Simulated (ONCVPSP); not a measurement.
# An ONCV potential for Mn, from input to tests

Do these settings give a usable potential? It is generated, then checked for transferability, scattering, ghosts and hardness.

Method: ONCVPSP 4.0.1, PBE, scalar-relativistic.

## Step 1: Starting point

The settings as typed:

| Property | Result |
| --- | --- |
| element | manganese (Mn, Z = 25) |
| type | optimised norm-conserving Vanderbilt (ONCV) |
| frozen core | [Ne] |
| valence charge | 15 |
| reference configuration | 3s2 3p6 3d5 4s1.5 4p0.5 |
| partial waves | 3s+4s: rc 1.70 bohr, ncon 4, nbas 9, qcut 5.5 1/bohr, 2 projectors; 3p+4p: rc 1.85 bohr, ncon 4, nbas 9, qcut 8.6 1/bohr, 2 projectors; 3d: rc 1.20 bohr, ncon 4, nbas 9, qcut 10.6 1/bohr, local |
| local potential | the d channel |
| core correction | Teter function fitted to the true core (icmod 2), fcfact 0.25 |

An earlier all-electron run gives the scale for the radii.

All-electron outer shells of the reference configuration (PBE, scalar-relativistic, ld1.x):

```csv
shell,level (eV),outermost node (bohr),outermost maximum (bohr)
2s,-744.76,0.08,0.23
2p,-631.00,–,0.19
3s,-86.73,0.34,0.74
3p,-55.44,0.31,0.75
3d,-7.59,–,0.76
4s,-5.63,1.05,2.47
4p,-1.77,1.16,3.34
```

## Step 2: Generation

Contents of Mn.dat:

```
# ATOM AND REFERENCE CONFIGURATION
# atsym  z   nc   nv     iexc    psfile
  Mn 25.00    3    5        4      upf
#
#   n    l    f
    1    0    2.00
    2    0    2.00
    2    1    6.00
    3    0    2.00
    3    1    6.00
    3    2    5.00
    4    0    1.50
    4    1    0.50
#
# PSEUDOPOTENTIAL AND OPTIMIZATION
# lmax
    2
#
#   l,   rc,      ep,       ncon, nbas, qcut
    0    1.70    0.00    4    9    5.50
    1    1.85    0.00    4    9    8.60
    2    1.20    0.00    4    9   10.60
#
# LOCAL POTENTIAL
# lloc, lpopt,  rc(5),   dvloc0
    2    5    1.20    0.00
#
# VANDERBILT-KLEINMAN-BYLANDER PROJECTORs
# l, nproj, debl
    0    2    1.00
    1    2    2.90
    2    0    3.90
#
# MODEL CORE CHARGE
# icmod, fcfact, rcfact
    2    0.25    1.00
#
# LOG DERIVATIVE ANALYSIS
# epsh1, epsh2, depsh
   -5.00    5.00    0.04
#
# OUTPUT GRID
# rlmax, drl
    6.00    0.01
#
# TEST CONFIGURATIONS
# ncnf
    4
# nvcnf
#   n    l    f
    5
    3    0    2.00
    3    1    6.00
    3    2    5.00
    4    0    2.00
    4    1    0.00
#
    5
    3    0    2.00
    3    1    6.00
    3    2    5.00
    4    0    1.00
    4    1    0.00
#
    5
    3    0    2.00
    3    1    6.00
    3    2    5.00
    4    0    0.00
    4    1    0.00
#
    5
    3    0    2.00
    3    1    6.00
    3    2    4.00
    4    0    2.00
    4    1    0.00
#
```

Launch:

```sh
$ oncvpsp.x < Mn.dat > Mn.out
```

What the program wrote to Mn.out (without the consistency checks and plot data):

```text
ONCVPSP  (Optimized Norm-Conservinng Vanderbilt PSeudopotential)
scalar-relativistic version 4.0.1

#   n    l    f        energy (Ha)
    1    0    2.00    -2.3631290E+02
    2    0    2.00    -2.7369267E+01
    2    1    6.00    -2.3188780E+01
    3    0    2.00    -3.1871356E+00
    3    1    6.00    -2.0374748E+00
    3    2    5.00    -2.7883577E-01
    4    0    1.50    -2.0696708E-01
    4    1    0.50    -6.5107137E-02

Reference configufation results
  iterations    34
  all-electron total energy (Ha)   -1.15822600D+03

Begin loop to  construct optimized pseudo wave functions
and semi-local pseudopoentials for all angular momenta

Calculating optimized projector #   1

 for l=   0

    Fraction of norm inside rc  0.984156
    Optimizing pswf for qcut=   5.50 a_B^-1,  ecut=  15.12 Ha
    Residual kinetic energy error=  1.26D-05 Ha

    Energy error per electron        Cutoff
         Ha          eV             Ha
         0.01000     0.27211        8.63
         0.00100     0.02721       11.28
         0.00010     0.00272       13.36
         0.00001     0.00027       16.01

Calculating optimized projector #   2

 for l=   0

    Fraction of norm inside rc  0.089549
    Optimizing pswf for qcut=   5.50 a_B^-1,  ecut=  15.12 Ha
    Residual kinetic energy error=  2.87D-05 Ha

    Energy error per electron        Cutoff
         Ha          eV             Ha
         0.01000     0.27211        6.25
         0.00100     0.02721        8.84
         0.00010     0.00272       11.36
         0.00001     0.00027       45.02

Calculating optimized projector #   1

 for l=   1

    Fraction of norm inside rc  0.980337
    Optimizing pswf for qcut=   8.60 a_B^-1,  ecut=  37.00 Ha
    Residual kinetic energy error=  4.71D-08 Ha

    Energy error per electron        Cutoff
         Ha          eV             Ha
         0.01000     0.27211       19.13
         0.00100     0.02721       23.98
         0.00010     0.00272       28.02
         0.00001     0.00027       31.18

Calculating optimized projector #   2

 for l=   1

    Fraction of norm inside rc  0.039285
    Optimizing pswf for qcut=   8.60 a_B^-1,  ecut=  37.00 Ha
    Residual kinetic energy error=  1.62D-08 Ha

    Energy error per electron        Cutoff
         Ha          eV             Ha
         0.01000     0.27211       12.32
         0.00100     0.02721       18.68
         0.00010     0.00272       24.10
         0.00001     0.00027       28.50

Calculating optimized projector #   1

 for l=   2

    Fraction of norm inside rc  0.601576
    Optimizing pswf for qcut=  10.59 a_B^-1,  ecut=  56.12 Ha
    Residual kinetic energy error=  2.74D-04 Ha

    Energy error per electron        Cutoff
         Ha          eV             Ha
         0.01000     0.27211       43.24
         0.00100     0.02721       51.32
         0.00010     0.00272      101.15
         0.00001     0.00027      214.90

Construct Vanderbilt / Kleinmman-Bylander projectors

B matrix Hermiticity error, ll=   0
   1   2    2.5449E-04

  Orthonormal projector coefficients  1.4967E+01  5.8578E+00

B matrix Hermiticity error, ll=   1
   1   2    9.8782E-05

  Orthonormal projector coefficients  7.6963E+00 -2.3986E+00

Model core correction analysis
  based on d2Exc/dn_idn_j

d2excae - all-electron derivatives

   -4.282590D-02   -3.950084D-02   -2.785116D-02   -2.152476D-03
   -8.679179D-04
   -3.950113D-02   -3.765115D-02   -2.755371D-02   -2.591568D-03
   -9.567207D-04
   -2.785167D-02   -2.755400D-02   -2.522392D-02   -7.854382D-03
   -3.400341D-03
   -2.152174D-03   -2.591015D-03   -7.852494D-03   -3.165923D-02
   -2.456854D-02
   -8.678911D-04   -9.565966D-04   -3.398360D-03   -2.456482D-02
   -2.939088D-02

d2excps - pseudofunction derivatives with no core correction

   -5.502308D-02   -3.937102D-02   -2.929087D-02   -3.316763D-03
   -1.000689D-03
   -3.937232D-02   -3.834087D-02   -3.025454D-02   -2.530984D-03
   -9.786547D-04
   -2.929103D-02   -3.025480D-02   -2.702774D-02   -7.832807D-03
   -3.476066D-03
   -3.317854D-03   -2.530423D-03   -7.830923D-03   -3.173225D-02
   -2.456840D-02
   -1.000722D-03   -9.785298D-04   -3.474088D-03   -2.456468D-02
   -2.939142D-02

rms 2nd derivative error    2.638510E-03

amplitude prefactor, scale prefactor
    8.1911    1.2274

d2excps - pseudofunction derivatives with core correction

   -3.963046D-02   -3.627163D-02   -2.814239D-02   -2.125396D-03
   -8.708216D-04
   -3.627154D-02   -3.747260D-02   -2.996219D-02   -2.286092D-03
   -9.350895D-04
   -2.814257D-02   -2.996245D-02   -2.697895D-02   -7.735649D-03
   -3.456952D-03
   -2.125080D-03   -2.285521D-03   -7.733761D-03   -3.164070D-02
   -2.455862D-02
   -8.707869D-04   -9.349641D-04   -3.454975D-03   -2.455490D-02
   -2.938953D-02

rms 2nd derivative error    1.359059E-03

Pseudoatom total energy -103.580897

Diagnostic tests using Vanderbilt-Kleinman-Bylander pseudopotentials
  1 or more projectors used as specified by nproj input data

   l    rcore       rmatch      e in        delta e   norm test  slope test

   0   1.7060722   1.7578722  -3.1871356   0.0000026   1.0001413   1.0001180
   0   1.7060722   1.7578722  -0.2069671   0.0000015   1.0000215   1.0000165

   1   1.8551077   1.9114328  -2.0374748  -0.0000003   1.0001603   1.0001508
   1   1.8551077   1.9114328  -0.0651071   0.0000013   1.0000210   1.0000177

   2   1.2059090   1.2425230  -0.2788358  -0.0000003   1.0000013   1.0000054

 Testing for bound ghosts
   n   l    E NL Schr. Eq   E Basis Diag.   E Cutoff

   1   0       -3.187133       -3.186978    120.77
   2   0       -0.206966       -0.164698    120.77

   2   1       -2.037475       -2.037341    115.54
   3   1       -0.065106        0.010099    115.54

 Testing for highly-localized positive-energy ghosts
       l    <radius>/rc     E Basis Diag.   E Cutoff

Test configuration 0

   n   l     f        eae           eps        diff
   1   0  2.0000 -236.31290345
   2   0  2.0000  -27.36926733
   2   1  6.0000  -23.18877952
   3   0  2.0000   -3.18713564   -3.18713299    2.65D-06
   3   1  6.0000   -2.03747485   -2.03747519   -3.43D-07
   3   2  5.0000   -0.27883577   -0.27883605   -2.81D-07
   4   0  1.5000   -0.20696708   -0.20696559    1.48D-06
   4   1  0.5000   -0.06510714   -0.06510581    1.33D-06

    Total energies and differences
      AE_ref= -1.15822600D+03  AE_tst= -1.15822600D+03  dif=  0.00D+00
      PS_ref= -1.03580897D+02  PS_tst= -1.03580897D+02  dif= -4.69D-13
      PSP excitation error=  4.69D-13

Test configuration 1

   n   l     f        eae           eps        diff
   1   0  2.0000 -236.28156533
   2   0  2.0000  -27.33959878
   2   1  6.0000  -23.15901013
   3   0  2.0000   -3.15601129   -3.15572450    2.87D-04
   3   1  6.0000   -2.00626481   -2.00614314    1.22D-04
   3   2  5.0000   -0.24883309   -0.24878573    4.74D-05
   4   0  2.0000   -0.18768735   -0.18768739   -3.96D-08

    Total energies and differences
      AE_ref= -1.15822600D+03  AE_tst= -1.15829576D+03  dif= -6.98D-02
      PS_ref= -1.03580897D+02  PS_tst= -1.03650658D+02  dif= -6.98D-02
      PSP excitation error=  4.70D-06

Test configuration 2

   n   l     f        eae           eps        diff
   1   0  2.0000 -236.58646210
   2   0  2.0000  -27.63769634
   2   1  6.0000  -23.45768062
   3   0  2.0000   -3.45823770   -3.45829625   -5.85D-05
   3   1  6.0000   -2.30896586   -2.30908394   -1.18D-04
   3   2  5.0000   -0.54785911   -0.54796020   -1.01D-04
   4   0  1.0000   -0.43650685   -0.43649190    1.50D-05

    Total energies and differences
      AE_ref= -1.15822600D+03  AE_tst= -1.15798646D+03  dif=  2.40D-01
      PS_ref= -1.03580897D+02  PS_tst= -1.03341341D+02  dif=  2.40D-01
      PSP excitation error= -1.58D-05

Test configuration 3

   n   l     f        eae           eps        diff
   1   0  2.0000 -236.94529016
   2   0  2.0000  -27.98656573
   2   1  6.0000  -23.80738106
   3   0  2.0000   -3.81096504   -3.81212636   -1.16D-03
   3   1  6.0000   -2.66172490   -2.66243948   -7.15D-04
   3   2  5.0000   -0.89366356   -0.89419498   -5.31D-04

    Total energies and differences
      AE_ref= -1.15822600D+03  AE_tst= -1.15741322D+03  dif=  8.13D-01
      PS_ref= -1.03580897D+02  PS_tst= -1.02768043D+02  dif=  8.13D-01
      PSP excitation error= -6.96D-05

Test configuration 4

   n   l     f        eae           eps        diff
   1   0  2.0000 -236.82735442
   2   0  2.0000  -27.91179191
   2   1  6.0000  -23.72886027
   3   0  2.0000   -3.69025816   -3.69347372   -3.22D-03
   3   1  6.0000   -2.53286397   -2.53263532    2.29D-04
   3   2  4.0000   -0.74317337   -0.74269399    4.79D-04
   4   0  2.0000   -0.49832095   -0.49852928   -2.08D-04

    Total energies and differences
      AE_ref= -1.15822600D+03  AE_tst= -1.15781114D+03  dif=  4.15D-01
      PS_ref= -1.03580897D+02  PS_tst= -1.03166135D+02  dif=  4.15D-01
      PSP excitation error=  1.05D-04
```

Run time: 4.5 s. Hardware: 1 thread of AMD EPYC 7R43, shared host.

All-electron and pseudo partial waves u(r) = r·R(r), from the program's wave files:

```tsv
r (bohr)	3s AE	3s PS	3p AE	3p PS
0.093	-0.1371	0.2367	-0.4770	0.0426
0.185	-0.6391	0.4584	-0.5440	0.1615
0.278	-0.3751	0.6584	-0.1758	0.3391
0.370	0.1619	0.8234	0.2876	0.5436
0.463	0.6574	0.9504	0.6806	0.7482
0.555	0.9911	1.0333	0.9438	0.9211
0.648	1.1653	1.0740	1.0872	1.0460
0.740	1.2108	1.0744	1.1335	1.1111
0.833	1.1704	1.0398	1.1127	1.1183
0.925	1.0805	0.9780	1.0504	1.0768
1.018	0.9647	0.8953	0.9639	0.9990
1.110	0.8428	0.8013	0.8681	0.9014
1.203	0.7227	0.7012	0.7695	0.7952
1.295	0.6127	0.6032	0.6755	0.6921
1.388	0.5133	0.5100	0.5870	0.5960
1.480	0.4274	0.4266	0.5075	0.5114
1.573	0.3529	0.3528	0.4357	0.4369
1.665	0.2905	0.2904	0.3730	0.3732
1.758	0.2376	0.2375	0.3177	0.3177
1.850	0.1940	0.1940	0.2703	0.2702
1.943	0.1577	0.1576	0.2289	0.2289
2.035	0.1281	0.1280	0.1939	0.1939
2.128	0.1036	0.1035	0.1636	0.1636
2.220	0.0838	0.0838	0.1382	0.1381
2.313	0.0675	0.0675	0.1163	0.1163
2.405	0.0545	0.0545	0.0980	0.0980
```

Densities times 4π (e/bohr³); a dash where the program caps the true core:

```tsv
r (bohr)	pseudo valence	true core	model core
0.093	15.07	–	247.2
0.278	23.65	–	115.4
0.463	33.85	24.25	22.01
0.648	31.8	1.541	1.041
0.833	20.59	0.09357	0.001237
1.018	10.77	0.005637	0.0008449
1.203	5.286	0.0003465	0.0002477
1.388	2.606	2.171e-05	7.769e-06
1.573	1.37	1.415e-06	4.566e-06
1.758	0.7907	1e-07	0
1.943	0.5006	0	0
2.128	0.3427	0	0
2.313	0.2486	0	0
```

## Step 3: The configuration tests of the same run

Excitation and ionisation energies from 3s2 3p6 3d5 4s1.5 4p0.5, with the error of the potential.

```csv
valence configuration,charge,ΔE all-electron (eV),error AE − PS (meV)
3s2 3p6 3d5 4s2 4p0,0,-1.898,+0.1
3s2 3p6 3d5 4s1 4p0,+1,6.518,-0.4
3s2 3p6 3d5 4s0 4p0,+2,22.117,-1.9
3s2 3p6 3d4 4s2 4p0,+1,11.289,+2.9
```

## Step 4: Scattering by logarithmic derivatives

Taken from the files of the generation run. The phase is arctan(r·R′/R) of the radial function R, unwrapped, with energies in Ha. A pole is an energy at which the radial function vanishes at the test radius. The pseudo phase is shifted by a multiple of π to meet the all-electron one at the reference energy. Levels narrower than the energy grid can be missing from the poles. The last column is the largest difference on the grid between −0.5 and +0.5 Ha.

| channel | radius (bohr) | reference (Ha) | poles AE | poles PS | window around the reference with phases within 0.05 rad (Ha) | largest difference near zero (rad) |
| --- | --- | --- | --- | --- | --- | --- |
| s | 1.73 | -0.21 | -3.04, 4.37 | -3.04, 4.27 | the whole range | 0.000 |
| p | 1.88 | -0.07 | -1.91, 3.85 | -1.91, 3.86 | the whole range | 0.000 |
| d | 1.22 | -0.28 | 1.29 | 1.47 | below 2.0 | 0.006 |

Phases (rad) along the scan:

```tsv
E (Ha)	d AE	d PS	p AE	p PS
-4.96	1.196	1.210	1.347	1.347
-4.48	1.164	1.180	1.329	1.329
-4.00	1.124	1.142	1.304	1.304
-3.52	1.070	1.091	1.268	1.268
-3.04	0.994	1.021	1.207	1.207
-2.56	0.882	0.914	1.034	1.034
-2.08	0.698	0.739	-1.198	-1.198
-1.60	0.372	0.418	-1.767	-1.767
-1.12	-0.173	-0.141	-1.911	-1.911
-0.64	-0.753	-0.748	-2.061	-2.061
-0.16	-1.124	-1.124	-2.319	-2.319
0.32	-1.337	-1.330	-2.885	-2.885
0.80	-1.471	-1.456	-3.723	-3.723
1.28	-1.569	-1.543	-4.199	-4.199
1.76	-1.648	-1.609	-4.413	-4.412
2.24	-1.721	-1.664	-4.528	-4.528
2.72	-1.797	-1.715	-4.602	-4.601
3.20	-1.884	-1.764	-4.655	-4.655
3.68	-1.995	-1.816	-4.698	-4.698
4.16	-2.154	-1.875	-4.737	-4.736
4.64	-2.404	-1.944	-4.775	-4.775
```

## Step 5: Convergence and ghost test

From the same output: the cutoffs (Ha) at which the residual kinetic energy of the hardest occupied pseudo-wave falls to 1 and 0.1 mHa per electron are 51 Ha and 101 Ha.

The program's own ghost test: no bound ghost flagged; no localised positive-energy state flagged.

Cutoff (Ha) at which the first wave of each channel reaches a given error (Ha per electron):

```tsv
error	s	p	d
1.0e-02	8.6	19.1	43.2
3.2e-03	10.2	21.7	47.6
1.0e-03	11.3	24.0	51.3
3.2e-04	12.4	26.0	56.0
1.0e-04	13.4	28.0	101.1
3.2e-05	14.3	29.6	194.4
1.0e-05	16.0	31.2	214.9
```

## Step 6: Outcome

| quantity | value |
| --- | --- |
| cutoffs for 1 and 0.1 mHa per electron, occupied waves | 51 Ha and 101 Ha |
| bound ghosts | none found |
| GHOST(+) flags | none at low energy |
| largest test error (AE − PS) | +2.9 meV, for 3s2 3p6 3d4 4s2 4p0 |
| largest phase difference near zero energy, channels read | 0.006 rad |
| rms error of d²Exc/dn², without and with the model core | 2.64 and 1.36 mHa |

What this shows: By total energies transferability is very good: the largest error is 2.9 meV on 11.3 eV, for 3s2 3p6 3d4 4s2 4p0. By its cutoff, 51 Ha for the looser tolerance, it is hard. At the looser tolerance the 3d wave is the slowest; 3p needs 24 Ha. No bound ghost shows below the valence levels. Near zero energy the phases of the channels with partial waves agree within 0.006 rad. These are tests on the free atom; a crystal test is still owed.
